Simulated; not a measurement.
# NaCu2: one candidate structure

Where does NaCu2 go from the start given, AlB2 type (P6/mmm, No. 191)?

Program: an electronic-structure code. Level of theory: DFT r2SCAN, scalar-relativistic, plane waves, PAW. These are calculated values, not measurements.

## (1) The system as given

Symmetry: P6/mmm, No. 191, hexagonal system. The conventional cell has a = 3.593 Å, b = 3.593 Å, c = 3.880 Å, α = 90.00°, β = 90.00°, γ = 120.00°. Na (site symmetry 6/mmm) is surrounded by 12 Cu at 2.84 Å. Cu (site symmetry -6m2) is surrounded by 3 Cu at 2.07 Å.

Coordinates:

```cif
data_structure
_symmetry_space_group_name_H-M 'P6/mmm'
_symmetry_Int_Tables_number 191
_cell_length_a 3.5934
_cell_length_b 3.5934
_cell_length_c 3.8799
_cell_angle_alpha 90.000
_cell_angle_beta 90.000
_cell_angle_gamma 120.000
_cell_volume 43.39
loop_
_atom_site_label
_atom_site_type_symbol
_atom_site_symmetry_multiplicity
_atom_site_Wyckoff_symbol
_atom_site_fract_x
_atom_site_fract_y
_atom_site_fract_z
_atom_site_occupancy
Na1 Na 1 a 0.00000 0.00000 0.00000 1
Cu1 Cu 2 d 0.33333 0.66667 0.50000 1
```

## (2) Quick check of gap, pressure and forces

File input.yaml:

```yaml
crystal:
  lattice:
    - [3.5933933146, 0.0, 0.0]
    - [-1.7966966573, 3.1119698963, 0.0]
    - [0.0, 0.0, 3.8799097251]
  atoms:
    - { symbol: Na, position: [0.0, 0.0, 0.0] }
    - { symbol: Cu, position: [0.3333333333, 0.6666666667, 0.5] }
    - { symbol: Cu, position: [0.6666666667, 0.3333333333, 0.5] }
basis:
  ecutwfc: 500
kpoints:
  mp_grid: { grid: [6, 6, 6] }
hamiltonian:
  xc: r2scan
scf:
  occupations: { method: gaussian, width: 0.1 }
  lower_state_search: "off"
output:
  forces: true
  stress: true
  eigenvalues: true
```

Launch:

```sh
$ dft run input.yaml --threads 1 --pin off --max-ram 2560MiB --backend cpu --events-out ev --progress --plain --runs-dir out
```

The program printed, shortened:

```text
Warning: RAYON_NUM_THREADS=1 ignored (pool sized by the plan → 1); use --threads N
[...]
Pseudopotentials: kind: paw
Pseudopotential: Na, paw, valence charge 9, recommended cutoff 500 eV (meta_gga), Na.paw
Pseudopotential: Cu, paw, valence charge 19, recommended cutoff 500 eV (meta_gga), Cu.paw
Functional definition: r2SCAN
[...]
Crystal: 3 atoms, lattice volume = 43.387 Å³
Basis set: ecut = 500 eV, 1131 PW (Γ), exchange–correlation on 108×108×120 points (64 copies of the dense FFT grid, shifted against one another)
Bands: 29, of which v1, the nominal top of the filled ones, is band 24 counted from 1 (23 counted from 0)
Symmetry: 24 space group operations
[...]
SCF iter   8: F=-14748.878246 eV  HF=-14748.878246 eV  |F-HF|=1.56e-8  |Δ(HF+E_count)|=   1.05e-7  Δρ=6.89e-6  dr2=1.57e-8  dr2_τ=3.69e-10  ethr=2.13e-10  ⟨swp⟩=6.8  Hψ=3641  notcnv=0
[...]
SCF converged after 8 iterations
Free energy (F): -14748.878246 eV
[...]
E sigma→0 (E₀):  -14748.877457 eV
Entropy (-TS):   -0.001578 eV (-0.526 meV/atom)
Fermi energy:    10.956610 eV
[...]
--- Forces (eV/Å), atoms counted from 1 ---
  atom   1  Na     0.00000000     0.00000000     0.00000000
  atom   2  Cu    -0.00000000    -0.00000000     0.00000000
  atom   3  Cu     0.00000000     0.00000000     0.00000000
[...]
--- Stress (GPa, compression-positive) ---
       34.817034       0.000000       0.000000
        0.000000      34.817034       0.000000
        0.000000       0.000000       9.674215
  P = ⅓ Tr σ = 26.4361 GPa (264.361 kbar)
--- Band table (eV; the first three rows and the last of 28) ---
[...]
```

Wall time 6.2 s (1 thread of Arm Neoverse V1, shared host); peak memory 0.41 GiB.

From the probe: pressure 26.4 GPa, largest force 0.00 eV/Å, gap on this mesh none (metal). Stress or forces are large, so a loose relaxation on a coarse mesh comes first.

[end of part 1 of 3]
